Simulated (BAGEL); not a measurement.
**CH5ClSSi (SMILES C[SiH](S)Cl) at HF/STO-3G (density fitting with qzvpp-jkfit)**

Aim: the vertical ionisation energy of CH5ClSSi at HF/STO-3G (density fitting with qzvpp-jkfit), from 2 runs. 

The results are computed with BAGEL 1.2.2.

1 further run of the same task is left out (set aside as unsound or not needed). Runs told in other sessions of the task aren't counted.

## (1) The system as given

CH5ClSSi: 9 atoms, total charge 0, spin state singlet. As SMILES, `C[SiH](S)Cl`. The shape is that of a PBE0-D4/def2-TZVP optimisation. This is one conformer, not always the lowest.

Bond lengths: C1–Si2 1.855 Å, Si2–S3 2.127 Å, Si2–Cl4 2.062 Å, C1–H5 1.092 Å, C1–H6 1.092 Å, C1–H7 1.092 Å, Si2–H8 1.480 Å, S3–H9 1.344 Å. Some angles: C1–Si2–S3 112.6°, C1–Si2–Cl4 107.8°, S3–Si2–Cl4 111.5°, C1–Si2–H8 113.1°, S3–Si2–H8 104.3°, Cl4–Si2–H8 107.4°, Si2–C1–H5 110.1°, Si2–C1–H6 110.6°, Si2–C1–H7 110.2°, Si2–S3–H9 94.4°.

## (2) The energy at HF/STO-3G (density fitting with qzvpp-jkfit)

Input file hf.json:

```json
{ "bagel" : [

{
  "title" : "molecule",
  "basis" : "sto-3g",
  "df_basis" : "qzvpp-jkfit",
  "angstrom" : true,
  "geometry" : [
    { "atom" : "C", "xyz" : [   -0.274200,    1.016100,   -0.538000 ] },
    { "atom" : "Si", "xyz" : [    0.059000,   -0.772900,   -0.179600 ] },
    { "atom" : "S", "xyz" : [    1.538300,   -1.045300,    1.324800 ] },
    { "atom" : "Cl", "xyz" : [   -1.729000,   -1.652100,    0.352100 ] },
    { "atom" : "H", "xyz" : [    0.644700,    1.511900,   -0.858200 ] },
    { "atom" : "H", "xyz" : [   -0.651800,    1.523200,    0.352700 ] },
    { "atom" : "H", "xyz" : [   -1.023000,    1.110000,   -1.327900 ] },
    { "atom" : "H", "xyz" : [    0.585300,   -1.511200,   -1.349400 ] },
    { "atom" : "H", "xyz" : [    0.939300,   -0.226000,    2.206500 ] }
  ]
},
{
  "title" : "hf"
},
{
  "title" : "print",
  "file" : "orbitals.molden",
  "orbitals" : true
}

]}
```

Launch:

```console
$ BAGEL_NUM_THREADS=1 BAGEL hf.json > hf.out
```

The program printed:

```text
* using 1 threads per process

  ===============================================================
  ===============================================================

  *** Geometry ***

  { "atom" : "C", "xyz" : [     -0.518163,      1.920151,     -1.016673 ] },
  { "atom" : "Si", "xyz" : [      0.111494,     -1.460569,     -0.339395 ] },
  { "atom" : "S", "xyz" : [      2.906966,     -1.975331,      2.503509 ] },
  { "atom" : "Cl", "xyz" : [     -3.267336,     -3.122017,      0.665373 ] },
  { "atom" : "H", "xyz" : [      1.218306,      2.857077,     -1.621763 ] },
  { "atom" : "H", "xyz" : [     -1.231723,      2.878431,      0.666506 ] },
  { "atom" : "H", "xyz" : [     -1.933190,      2.097596,     -2.509367 ] },
  { "atom" : "H", "xyz" : [      1.106057,     -2.855754,     -2.549996 ] },
  { "atom" : "H", "xyz" : [      1.775020,     -0.427078,      4.169681 ] },

  Number of auxiliary basis functions:      549

  Since a DF basis is specified, we compute 2- and 3-index integrals:
    o Being stored without compression. Storage requirement is 0.006 GB

  Number of basis functions:       37
  Number of electrons      :       58

    * METHOD: MOLECULE                             0.20

  *** RHF ***

  === Nuclear Repulsion ===
   273.6981612377

      * DIIS with orbital gradients will be used.

  === RHF iteration (sto-3g) ===
      0      -1173.70613467          0.00979411           0.03
      1      -1173.77233410          0.00205729           0.03
      2      -1173.77513052          0.00044265           0.03
      3      -1173.77533218          0.00006465           0.03
      4      -1173.77533635          0.00001624           0.03
      5      -1173.77533667          0.00000374           0.03
      6      -1173.77533669          0.00000085           0.03
      7      -1173.77533669          0.00000022           0.03
      8      -1173.77533669          0.00000006           0.03
      9      -1173.77533669          0.00000001           0.03
     10      -1173.77533669          0.00000000           0.03
    * SCF iteration converged.

    * Permanent dipole moment:
           (   -0.627190,    -0.845080,     0.312204) a.u.

    * METHOD: HF                                   0.47

    * METHOD: PRINT                                0.00

  ===============================================================
```

Run time: 0.81 s. Hardware: 1 thread of Arm Neoverse V2, shared host.

## (3) The doublet cation

Input file calc.json:

```json
{ "bagel": [

{
  "title": "molecule",
  "basis": "sto-3g",
  "df_basis": "qzvpp-jkfit",
  "angstrom": true,
  "geometry": [
    { "atom": "C", "xyz": [   -0.274200,    1.016100,   -0.538000 ] },
    { "atom": "Si", "xyz": [    0.059000,   -0.772900,   -0.179600 ] },
    { "atom": "S", "xyz": [    1.538300,   -1.045300,    1.324800 ] },
    { "atom": "Cl", "xyz": [   -1.729000,   -1.652100,    0.352100 ] },
    { "atom": "H", "xyz": [    0.644700,    1.511900,   -0.858200 ] },
    { "atom": "H", "xyz": [   -0.651800,    1.523200,    0.352700 ] },
    { "atom": "H", "xyz": [   -1.023000,    1.110000,   -1.327900 ] },
    { "atom": "H", "xyz": [    0.585300,   -1.511200,   -1.349400 ] },
    { "atom": "H", "xyz": [    0.939300,   -0.226000,    2.206500 ] }
  ]
},
{ "title": "uhf", "charge": 1, "nopen": 1 },
{ "title": "print", "file": "orbitals.molden", "orbitals": true }

]}
```

Launch:

```console
$ BAGEL_NUM_THREADS=1 BAGEL calc.json > calc.out
```

The program printed:

```text
* using 1 threads per process

  ===============================================================
  ===============================================================

  *** Geometry ***

  { "atom" : "C", "xyz" : [     -0.518163,      1.920151,     -1.016673 ] },
  { "atom" : "Si", "xyz" : [      0.111494,     -1.460569,     -0.339395 ] },
  { "atom" : "S", "xyz" : [      2.906966,     -1.975331,      2.503509 ] },
  { "atom" : "Cl", "xyz" : [     -3.267336,     -3.122017,      0.665373 ] },
  { "atom" : "H", "xyz" : [      1.218306,      2.857077,     -1.621763 ] },
  { "atom" : "H", "xyz" : [     -1.231723,      2.878431,      0.666506 ] },
  { "atom" : "H", "xyz" : [     -1.933190,      2.097596,     -2.509367 ] },
  { "atom" : "H", "xyz" : [      1.106057,     -2.855754,     -2.549996 ] },
  { "atom" : "H", "xyz" : [      1.775020,     -0.427078,      4.169681 ] },

  Number of auxiliary basis functions:      549

  Since a DF basis is specified, we compute 2- and 3-index integrals:
    o Being stored without compression. Storage requirement is 0.006 GB

  Number of basis functions:       37
  Number of electrons      :       58

    * METHOD: MOLECULE                             0.21

  *** Open-shell HF ***

  === Nuclear Repulsion ===
   273.6981612377

      * DIIS with orbital gradients will be used.

  === UHF iteration (sto-3g) ===
      0      -1173.45373747          0.01971365           0.08
      1      -1173.53408866          0.00406779           0.08
      2      -1173.53775063          0.00114854           0.07
      3      -1173.53827860          0.00040579           0.07
      4      -1173.53841567          0.00016906           0.07
      5      -1173.53846269          0.00012304           0.08
      6      -1173.53849357          0.00007618           0.07
      7      -1173.53850456          0.00002881           0.07
      8      -1173.53850622          0.00000598           0.07
      9      -1173.53850716          0.00000204           0.07
     10      -1173.53850752          0.00000075           0.06
     11      -1173.53850762          0.00000035           0.07
     12      -1173.53850766          0.00000011           0.07
     13      -1173.53850766          0.00000004           0.08
     14      -1173.53850766          0.00000002           0.07
     15      -1173.53850766          0.00000001           0.07
    * SCF iteration converged.

    * S^2 (UHF) is 0.7567

    * Permanent dipole moment:
           (   -2.320885,    -0.805839,    -0.821953) a.u.

    * METHOD: UHF                                  1.26

    * METHOD: PRINT                                0.00

  ===============================================================
```

Run time: 1.6 s. Hardware: 1 thread of Arm Neoverse V2, shared host.

## (4) Outcome

At HF/STO-3G (density fitting with qzvpp-jkfit):

| quantity | value |
| --- | --- |
| singlet CH5ClSSi: total energy | -1173.77534 Eh |
| singlet CH5ClSSi: dipole moment | 2.79 D |
| singlet CH5ClSSi: HOMO energy | -7.84 eV |
| singlet CH5ClSSi: LUMO energy | 8.96 eV |
| singlet CH5ClSSi: HOMO–LUMO gap | 16.79 eV |
| doublet cation: total energy | -1173.53851 Eh |
| doublet cation: ⟨S²⟩ | 0.757 |
| vertical ionisation energy (to the doublet cation) | 6.444 eV |

What this shows: Removing an electron at fixed nuclei costs 6.44 eV (149 kcal/mol). The negative HOMO energy of the first species, 7.84 eV, lies 1.39 eV above that difference. In a minimal basis such a difference can be off by several eV, whatever the method.
